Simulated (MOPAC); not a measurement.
**PM6-DH2X (COSMO toluene) run of C2H3B2Br (SMILES BrBB1C=C1)**

Aim: the vertical ionisation energy of C2H3B2Br at PM6-DH2X (COSMO toluene), from 2 runs. 

The calculation is run with MOPAC 23.2.5.

6 further runs of the same task are left out: 1 that didn't finish, 5 set aside as unsound or not needed.

### 1 The structure to begin with

C2H3B2Br: 8 atoms, total charge 0, spin state singlet. As SMILES, `BrBB1C=C1`. The shape is that of a GFN2-xTB optimisation.

Bond lengths: Br1–B2 1.888 Å, B2–B3 1.601 Å, B3–C4 1.503 Å, B3–C5 1.503 Å, C4–C5 1.335 Å, B2–H6 1.179 Å, C4–H7 1.069 Å, C5–H8 1.068 Å. Some angles: Br1–B2–B3 120.7°, B2–B3–C4 154.7°, B2–B3–C5 152.5°, C4–B3–C5 52.7°, B3–C4–C5 63.7°, B3–C5–C4 63.6°, Br1–B2–H6 114.1°, B3–B2–H6 125.2°, B3–C4–H7 155.7°, C5–C4–H7 140.7°.

### 2 A single-point energy at PM6-DH2X (COSMO toluene)

The input, job.mop:

```
PM6-DH2X GEO-OK BONDS PRECISE EPS=2.37 SCFCRT=0.001 1SCF THREADS=1 AUX(PRECISION=6)
C2H3B2Br, PM6-DH2X
BrBB1C=C1
Br    0.000000  0    0.000000  0    0.000000  0   0   0   0
B     1.887604  1    0.000000  0    0.000000  0   1   0   0
B     1.601192  1  120.663470  1    0.000000  0   2   1   0
C     1.502930  1  154.664040  1  -88.097390  1   3   2   1
C     1.335273  1   63.652250  1  175.199780  1   4   3   2
H     1.178790  1  125.249710  1   92.563120  1   2   3   4
H     1.068596  1  140.687470  1  179.755500  1   4   5   3
H     1.068452  1  140.727730  1    0.104680  1   5   4   7
```

Run with:

```console
$ mopac job.mop
```

job.out:

```text
MOPAC v23.2.5
PM6-DH2X CALCULATION RESULTS

 *  GEO-OK     - OVERRIDE INTERATOMIC DISTANCE AND OTHER SAFETY CHECKS
 *  PM6-DH2X   - CORRECT DISPERSION, HALOGEN AND HYDROGEN BOND TERMS USING PM6-DH2X
 *  EPS=2.37   - USE COSMO IMPLICIT SOLVATION MODEL
 *  PRECISE    - TIGHTER CRITERIA TO BE USED
 *  1SCF       - DO 1 SCF AND THEN STOP
 *  THREADS=1  - MULTI-THREADING NOT USED
 *  SCFCRT     - DEFAULT SCF CRITERION REPLACED BY   0.100E-02
 *  AUX        - OUTPUT AUXILIARY INFORMATION
 *  BONDS      - FINAL BOND-ORDER MATRIX TO BE PRINTED
PM6-DH2X GEO-OK BONDS PRECISE EPS=2.37 SCFCRT=0.001 1SCF THREADS=1 AUX(PRECISION=6)
 C2H3B2Br, PM6-DH2X
 BrBB1C=C1
  ATOM    CHEMICAL      BOND LENGTH      BOND ANGLE     TWIST ANGLE
 NUMBER    SYMBOL       (ANGSTROMS)      (DEGREES)       (DEGREES)
   (I)                     NA:I           NB:NA:I       NC:NB:NA:I       NA    NB    NC
     1      Br          0.00000000       0.0000000       0.0000000        0     0     0
     2       B          1.88760400  *    0.0000000       0.0000000        1     0     0
     3       B          1.60119200  *  120.6634700  *    0.0000000        2     1     0
     4       C          1.50293000  *  154.6640400  *  -88.0973900  *     3     2     1
     5       C          1.33527300  *   63.6522500  *  175.1997800  *     4     3     2
     6       H          1.17879000  *  125.2497100  *   92.5631200  *     2     3     4
     7       H          1.06859600  *  140.6874700  *  179.7555000  *     4     5     3
     8       H          1.06845200  *  140.7277300  *    0.1046800  *     5     4     7

          CARTESIAN COORDINATES

    NO.       ATOM           X           Y           Z

     1        Br          0.0000      0.0000      0.0000
     2         B          1.8876      0.0000      0.0000
     3         B          2.7042      1.3773      0.0000
     4         C          3.3786      2.5566     -0.6428
     5         C          3.3176      2.5633      0.6911
     6         H          2.3686     -1.0761      0.0111
     7         H          3.7375      3.1484     -1.4570
     8         H          3.5995      3.1633      1.5290

           Empirical Formula: C2 H3 Br B2  =     8 atoms

      MOLECULAR POINT GROUP   :   C1

      RHF CALCULATION, NO. OF DOUBLY OCCUPIED LEVELS = 12

  SCF CRITERION =    0.1000E-02

 -------------------------------------------------------------------------------
 PM6-DH2X GEO-OK BONDS PRECISE EPS=2.37 SCFCRT=0.001 1SCF THREADS=1 AUX(PRECISION=6)
 C2H3B2Br, PM6-DH2X
 BrBB1C=C1

     1SCF WAS SPECIFIED, SO BFGS WAS NOT USED
     SCF FIELD WAS ACHIEVED

                              PM6-DH2X CALCULATION

          FINAL HEAT OF FORMATION =         60.32265 KCAL/MOL =     252.38995 KJ/MOL
          VAN DER WAALS AREA      =        130.38 SQUARE ANGSTROMS

          DIELECTRIC ENERGY       =         -0.04697 EV
          COSMO AREA              =        130.38 SQUARE ANGSTROMS
          COSMO VOLUME            =        115.40 CUBIC ANGSTROMS

          IONIZATION POTENTIAL    =         10.100567 EV
          HOMO LUMO ENERGIES (EV) =        -10.101 -0.708
          NO. OF FILLED LEVELS    =         12
          MOLECULAR WEIGHT        =        128.5697         POINT GROUP:  C1

          MOLECULAR DIMENSIONS (Angstroms)

            Atom       Atom       Distance
            H     7   Br     1     5.09943
            H     8    H     6     3.50272
            H     7    H     6     1.91009

          SCF CALCULATIONS        =          2

          WALL-CLOCK TIME         =      0.016 SECONDS
          COMPUTATION TIME        =      0.016 SECONDS

  ATOM    CHEMICAL      BOND LENGTH      BOND ANGLE     TWIST ANGLE
 NUMBER    SYMBOL       (ANGSTROMS)      (DEGREES)       (DEGREES)
   (I)                     NA:I           NB:NA:I       NC:NB:NA:I       NA    NB    NC
     1      Br          0.00000000       0.0000000       0.0000000        0     0     0
     2       B          1.88760400  *    0.0000000       0.0000000        1     0     0
     3       B          1.60119200  *  120.6634700  *    0.0000000        2     1     0
     4       C          1.50293000  *  154.6640400  *  -88.0973900  *     3     2     1
     5       C          1.33527300  *   63.6522500  *  175.1997800  *     4     3     2
     6       H          1.17879000  *  125.2497100  *   92.5631200  *     2     3     4
     7       H          1.06859600  *  140.6874700  *  179.7555000  *     4     5     3
     8       H          1.06845200  *  140.7277300  *    0.1046800  *     5     4     7

                             CARTESIAN COORDINATES

   1   Br        0.000000000     0.000000000     0.000000000
   2    B        1.887604000     0.000000000     0.000000000
   3    B        2.704203272     1.377309497     0.000000000
   4    C        3.378597170     2.556638226    -0.642787060
   5    C        3.317593219     2.563308105     0.691075008
   6    H        2.368637303    -1.076117873     0.011097282
   7    H        3.737517868     3.148384215    -1.456979929
   8    H        3.599546647     3.163309443     1.528983317

           Empirical Formula: C2 H3 Br B2  =     8 atoms

      MOLECULAR POINT GROUP   :   C1

                  EIGENVALUES
 -28.36894 -27.46229 -19.66495 -18.12879 -16.95907 -13.98921 -12.91201 -11.85956
 -11.62949 -11.42775 -10.38724 -10.10057  -0.70765  -0.66524   0.46727   0.57495
   1.40069   2.92614   3.57093   5.00222   5.15793   5.74841   5.87102 113.71731
 113.74534 113.80100 113.93038 113.93986

              NET ATOMIC CHARGES AND DIPOLE CONTRIBUTIONS

  ATOM NO.   TYPE          CHARGE      No. of ELECS.   s-Pop       p-Pop       d-Pop
    1         Br          -0.191489        7.1915     1.97487     5.21252     0.00410
    2          B           0.241387        2.7586     1.09665     1.66196
    3          B          -0.107312        3.1073     1.13874     1.96857
    4          C          -0.190780        4.1908     1.14162     3.04916
    5          C          -0.194622        4.1946     1.14202     3.05260
    6          H           0.083624        0.9164     0.91638
    7          H           0.179527        0.8205     0.82047
    8          H           0.179666        0.8203     0.82033
 DIPOLE           X         Y         Z       TOTAL
 POINT-CHG.     1.878    -0.436     0.011     1.928
 HYBRID        -0.218     1.119     0.013     1.140
 SUM            1.660     0.683     0.024     1.795

          ATOMIC ORBITAL ELECTRON POPULATIONS

     Atom    s        px        py        pz      x^2-y^2     xz        z^2       yz        xy
    1 Br   1.97487   1.35238   1.98272   1.87741   0.00160   0.00036   0.00063   0.00001   0.00150
    2  B   1.09665   0.63790   0.85198   0.17208
    3  B   1.13874   0.44802   0.69821   0.82234
    4  C   1.14162   0.91709   1.07545   1.05661
    5  C   1.14202   0.92268   1.07574   1.05419
    6  H   0.91638
    7  H   0.82047
    8  H   0.82033

          BONDING CONTRIBUTION OF EACH M.O.

  2.0154  0.2483  1.8449  1.6643  1.9204  1.7330  1.7929  1.6978  0.7258  2.0576
  1.7842  0.9158 -1.5522 -0.9976 -1.1733 -1.7003 -1.7276 -1.8548 -1.7231 -1.8541
 -1.9471 -1.9035 -1.9547 -0.0007 -0.0065 -0.0044 -0.0001 -0.0003

            (VALENCIES)   BOND ORDERS

     1 Br     (1.162)     2  B 1.091     3  B 0.038     4  C 0.012     5  C 0.011

     2  B     (3.110)     1 Br 1.091     3  B 0.982     6  H 0.955     5  C 0.039     4  C 0.038

     3  B     (3.401)     4  C 1.173     5  C 1.170     2  B 0.982     1 Br 0.038     6  H 0.021

     4  C     (3.900)     5  C 1.717     3  B 1.173     7  H 0.954     2  B 0.038     1 Br 0.012

     5  C     (3.899)     4  C 1.717     3  B 1.170     8  H 0.954     2  B 0.039     1 Br 0.011

     6  H     (0.993)     2  B 0.955     3  B 0.021

     7  H     (0.968)     4  C 0.954

     8  H     (0.968)     5  C 0.954

 *                    *
 * JOB ENDED NORMALLY *
 *                    *

 TOTAL JOB TIME:             0.03 SECONDS

 == MOPAC DONE ==
```

Wall time 0.04 s (1 thread of Arm Neoverse N1, shared host).

### 3 The doublet cation, same level

The input, mol.mop:

```
PM6-DH2X CHARGE=1 1SCF EPS=2.37 GEO-OK BONDS DOUBLET UHF PRECISE SCFCRT=0.001 AUX(PRECISION=9) THREADS=1
C2H3B2Br, PM6-DH2X

Br    0.000000  0    0.000000  0    0.000000  0   0   0   0
B     1.887604  1    0.000000  0    0.000000  0   1   0   0
B     1.601192  1  120.663470  1    0.000000  0   2   1   0
C     1.502930  1  154.664040  1  -88.097390  1   3   2   1
C     1.335273  1   63.652250  1  175.199780  1   4   3   2
H     1.178790  1  125.249710  1   92.563120  1   2   3   4
H     1.068596  1  140.687470  1  179.755500  1   4   5   3
H     1.068452  1  140.727730  1    0.104680  1   5   4   7
```

Run with:

```console
$ mopac mol.mop
```

mol.out:

```text
MOPAC v23.2.5
PM6-DH2X CALCULATION RESULTS

 *  GEO-OK     - OVERRIDE INTERATOMIC DISTANCE AND OTHER SAFETY CHECKS
 *  PM6-DH2X   - CORRECT DISPERSION, HALOGEN AND HYDROGEN BOND TERMS USING PM6-DH2X
 *  DOUBLET    - SPIN STATE DEFINED AS A DOUBLET
 *  UHF        - UNRESTRICTED HARTREE-FOCK CALCULATION
 *
 *
 *
 *                 CHARGE ON SYSTEM = +1
 *
 *
 *
 *  EPS=2.37   - USE COSMO IMPLICIT SOLVATION MODEL
 *  PRECISE    - TIGHTER CRITERIA TO BE USED
 *  1SCF       - DO 1 SCF AND THEN STOP
 *  THREADS=1  - MULTI-THREADING NOT USED
 *  SCFCRT     - DEFAULT SCF CRITERION REPLACED BY   0.100E-02
 *  AUX        - OUTPUT AUXILIARY INFORMATION
 *  BONDS      - FINAL BOND-ORDER MATRIX TO BE PRINTED
PM6-DH2X CHARGE=1 1SCF EPS=2.37 GEO-OK BONDS DOUBLET UHF PRECISE SCFCRT=0.001 AUX(PRECISION=9) THREADS=1
 C2H3B2Br, PM6-DH2X

  ATOM    CHEMICAL      BOND LENGTH      BOND ANGLE     TWIST ANGLE
 NUMBER    SYMBOL       (ANGSTROMS)      (DEGREES)       (DEGREES)
   (I)                     NA:I           NB:NA:I       NC:NB:NA:I       NA    NB    NC
     1      Br          0.00000000       0.0000000       0.0000000        0     0     0
     2       B          1.88760400  *    0.0000000       0.0000000        1     0     0
     3       B          1.60119200  *  120.6634700  *    0.0000000        2     1     0
     4       C          1.50293000  *  154.6640400  *  -88.0973900  *     3     2     1
     5       C          1.33527300  *   63.6522500  *  175.1997800  *     4     3     2
     6       H          1.17879000  *  125.2497100  *   92.5631200  *     2     3     4
     7       H          1.06859600  *  140.6874700  *  179.7555000  *     4     5     3
     8       H          1.06845200  *  140.7277300  *    0.1046800  *     5     4     7

          CARTESIAN COORDINATES

    NO.       ATOM           X           Y           Z

     1        Br          0.0000      0.0000      0.0000
     2         B          1.8876      0.0000      0.0000
     3         B          2.7042      1.3773      0.0000
     4         C          3.3786      2.5566     -0.6428
     5         C          3.3176      2.5633      0.6911
     6         H          2.3686     -1.0761      0.0111
     7         H          3.7375      3.1484     -1.4570
     8         H          3.5995      3.1633      1.5290

           Empirical Formula: C2 H3 Br B2  =     8 atoms

      MOLECULAR POINT GROUP   :   C1

 DOUBLET STATE CALCULATION

          UHF CALCULATION, NO. OF ALPHA ELECTRONS =   12
                           NO. OF BETA  ELECTRONS =   11
  SCF CRITERION =    0.1000E-02

 -------------------------------------------------------------------------------
 PM6-DH2X CHARGE=1 1SCF EPS=2.37 GEO-OK BONDS DOUBLET UHF PRECISE SCFCRT=0.001 AUX(PRECISION=9) THREADS=1
 C2H3B2Br, PM6-DH2X

     1SCF WAS SPECIFIED, SO BFGS WAS NOT USED
     SCF FIELD WAS ACHIEVED

                              PM6-DH2X CALCULATION

          FINAL HEAT OF FORMATION =        262.64788 KCAL/MOL =    1098.91871 KJ/MOL
          VAN DER WAALS AREA      =        130.38 SQUARE ANGSTROMS

          DIELECTRIC ENERGY       =         -1.30803 EV
          COSMO AREA              =        130.38 SQUARE ANGSTROMS
          COSMO VOLUME            =        115.40 CUBIC ANGSTROMS

          IONIZATION POTENTIAL    =         12.528925 EV
          ALPHA SOMO LUMO (EV)    =        -12.589 -3.680
          BETA  SOMO LUMO (EV)    =        -12.529 -7.132
          NO. OF ALPHA ELECTRONS  =         12
          NO. OF BETA  ELECTRONS  =         11
          MOLECULAR WEIGHT        =        128.5697         POINT GROUP:  C1

          MOLECULAR DIMENSIONS (Angstroms)

            Atom       Atom       Distance
            H     7   Br     1     5.09943
            H     8    H     6     3.50272
            H     7    H     6     1.91009

          SCF CALCULATIONS        =          2

          WALL-CLOCK TIME         =      0.031 SECONDS
          COMPUTATION TIME        =      0.025 SECONDS

  ATOM    CHEMICAL      BOND LENGTH      BOND ANGLE     TWIST ANGLE
 NUMBER    SYMBOL       (ANGSTROMS)      (DEGREES)       (DEGREES)
   (I)                     NA:I           NB:NA:I       NC:NB:NA:I       NA    NB    NC
     1      Br          0.00000000       0.0000000       0.0000000        0     0     0
     2       B          1.88760400  *    0.0000000       0.0000000        1     0     0
     3       B          1.60119200  *  120.6634700  *    0.0000000        2     1     0
     4       C          1.50293000  *  154.6640400  *  -88.0973900  *     3     2     1
     5       C          1.33527300  *   63.6522500  *  175.1997800  *     4     3     2
     6       H          1.17879000  *  125.2497100  *   92.5631200  *     2     3     4
     7       H          1.06859600  *  140.6874700  *  179.7555000  *     4     5     3
     8       H          1.06845200  *  140.7277300  *    0.1046800  *     5     4     7

                             CARTESIAN COORDINATES

   1   Br        0.000000000     0.000000000     0.000000000
   2    B        1.887604000     0.000000000     0.000000000
   3    B        2.704203272     1.377309497     0.000000000
   4    C        3.378597170     2.556638226    -0.642787060
   5    C        3.317593219     2.563308105     0.691075008
   6    H        2.368637303    -1.076117873     0.011097282
   7    H        3.737517868     3.148384215    -1.456979929
   8    H        3.599546647     3.163309443     1.528983317

           Empirical Formula: C2 H3 Br B2  =     8 atoms

      MOLECULAR POINT GROUP   :   C1

          ALPHA EIGENVALUES
 -32.87827 -29.13363 -23.62333 -21.52059 -20.22552 -17.64482 -16.16943 -15.31740
 -15.07235 -14.42701 -13.64405 -12.58910  -3.68033  -3.53660  -3.51361  -3.02794
  -1.89389  -1.12218  -0.06898   0.66256   2.03630   2.19408   2.51981 110.37197
 110.37346 110.49263 110.69718 110.70855

           BETA EIGENVALUES
 -32.56480 -28.95227 -23.20998 -20.93661 -19.97301 -17.28881 -15.99610 -15.14607
 -14.33992 -13.59380 -12.52893  -7.13151  -3.58308  -3.32349  -3.27019  -2.86870
  -1.82584  -0.66629   0.04543   0.97699   2.23065   2.34755   2.50757 110.42629
 110.49693 110.51158 110.82244 110.82509

              NET ATOMIC CHARGES AND DIPOLE CONTRIBUTIONS

  ATOM NO.   TYPE          CHARGE      No. of ELECS.   s-Pop       p-Pop       d-Pop
    1         Br          -0.060269        7.0603     1.97404     5.08163     0.00460
    2          B           0.203633        2.7964     1.10614     1.69023
    3          B           0.432790        2.5672     1.16559     1.40162
    4          C          -0.128498        4.1285     1.17168     2.95682
    5          C          -0.113589        4.1136     1.17329     2.94030
    6          H           0.105061        0.8949     0.89494
    7          H           0.280940        0.7191     0.71906
    8          H           0.279932        0.7201     0.72007
 DIPOLE           X         Y         Z       TOTAL
 POINT-CHG.     9.426     4.795     0.090    10.576
 HYBRID        -0.348     0.895    -0.015     0.961
 SUM            9.078     5.690     0.075    10.714

          ATOMIC ORBITAL ELECTRON POPULATIONS

     Atom    s        px        py        pz      x^2-y^2     xz        z^2       yz        xy
    1 Br   1.97404   1.30184   1.97445   1.80534   0.00179   0.00053   0.00068   0.00001   0.00159
    2  B   1.10614   0.67283   0.83398   0.18342
    3  B   1.16559   0.38577   0.63350   0.38235
    4  C   1.17168   0.91278   0.96687   1.07716
    5  C   1.17329   0.91155   0.95218   1.07657
    6  H   0.89494
    7  H   0.71906
    8  H   0.72007

                    (SZ)    =    0.500000
                    (S**2)  =    0.753807

          ATOMIC ORBITAL SPIN POPULATIONS

    Atom   Total    s     px     py     pz   x^2-y^2  xz     z^2    yz     xy
         Atomic
    1 Br  0.0407  0.000  0.001 -0.002  0.041 -0.000 -0.000  0.000  0.000 -0.000
    2  B -0.0402 -0.007 -0.006 -0.015 -0.012
    3  B  0.3030  0.008  0.003 -0.001  0.292
    4  C  0.2772  0.021  0.052  0.208 -0.004
    5  C  0.3313  0.023  0.075  0.233 -0.001
    6  H -0.0021 -0.002
    7  H  0.0463  0.046
    8  H  0.0439  0.044

          BONDING CONTRIBUTION OF EACH ALPHA M.O.

  0.9879  0.1371  0.8948  0.8704  0.8729  0.8899  1.1093  0.8377  0.9364  0.9012
  0.2986  0.2931 -0.8920 -0.8784 -0.4699 -0.6183 -0.7953 -0.7694 -0.8106 -0.9679
 -0.9396 -0.9531 -0.9288 -0.0013 -0.0020 -0.0025 -0.0000 -0.0002

          BONDING CONTRIBUTION OF EACH BETA  M.O.

  1.0439  0.1416  0.9284  0.9319  1.0072  0.9462  1.0997  0.9000  0.9316  0.4176
  0.3300 -0.4658 -0.8968 -0.8903 -0.3919 -0.5589 -0.7334 -0.3876 -0.7642 -0.9266
 -0.8307 -0.8936 -0.9324 -0.0029 -0.0005 -0.0024 -0.0000 -0.0002

            (VALENCIES)   BOND ORDERS

     1 Br     (1.330)     2  B 1.238     3  B 0.071

     2  B     (3.141)     1 Br 1.238     6  H 0.967     3  B 0.956     4  C 0.024     5  C 0.019

     3  B     (2.900)     2  B 0.956     4  C 0.816     5  C 0.789     1 Br 0.071     6  H 0.028

     4  C     (3.899)     5  C 1.939     7  H 0.895     3  B 0.816     2  B 0.024

     5  C     (3.901)     4  C 1.939     8  H 0.896     3  B 0.789     2  B 0.019

     6  H     (0.989)     2  B 0.967     3  B 0.028

     7  H     (0.921)     4  C 0.895

     8  H     (0.922)     5  C 0.896

 *                    *
 * JOB ENDED NORMALLY *
 *                    *

 TOTAL JOB TIME:             0.04 SECONDS

 == MOPAC DONE ==
```

Run time: 0.06 s. Hardware: 1 thread of Arm Neoverse N1, shared host.

### 4 Summary of results

Level: PM6-DH2X (COSMO toluene).

| quantity | value |
| --- | --- |
| singlet C2H3B2Br: dipole moment | 1.79 D |
| singlet C2H3B2Br: HOMO energy | -10.10 eV |
| singlet C2H3B2Br: LUMO energy | -0.71 eV |
| singlet C2H3B2Br: HOMO–LUMO gap | 9.39 eV |
| singlet C2H3B2Br: heat of formation | 60.3 kcal/mol |
| doublet cation: HOMO energy (over α and β) | -12.53 eV |
| doublet cation: LUMO energy (over α and β) | -7.13 eV |
| doublet cation: heat of formation | 262.6 kcal/mol |
| doublet cation: ⟨S²⟩ | 0.754 |
| vertical ionisation energy (to the doublet cation) | 8.774 eV |

The vertical ionisation energy comes to 8.77 eV (202 kcal/mol). The continuum is in equilibrium with both charges, so this lies below a true vertical value in solution, where the slow polarisation stays frozen.
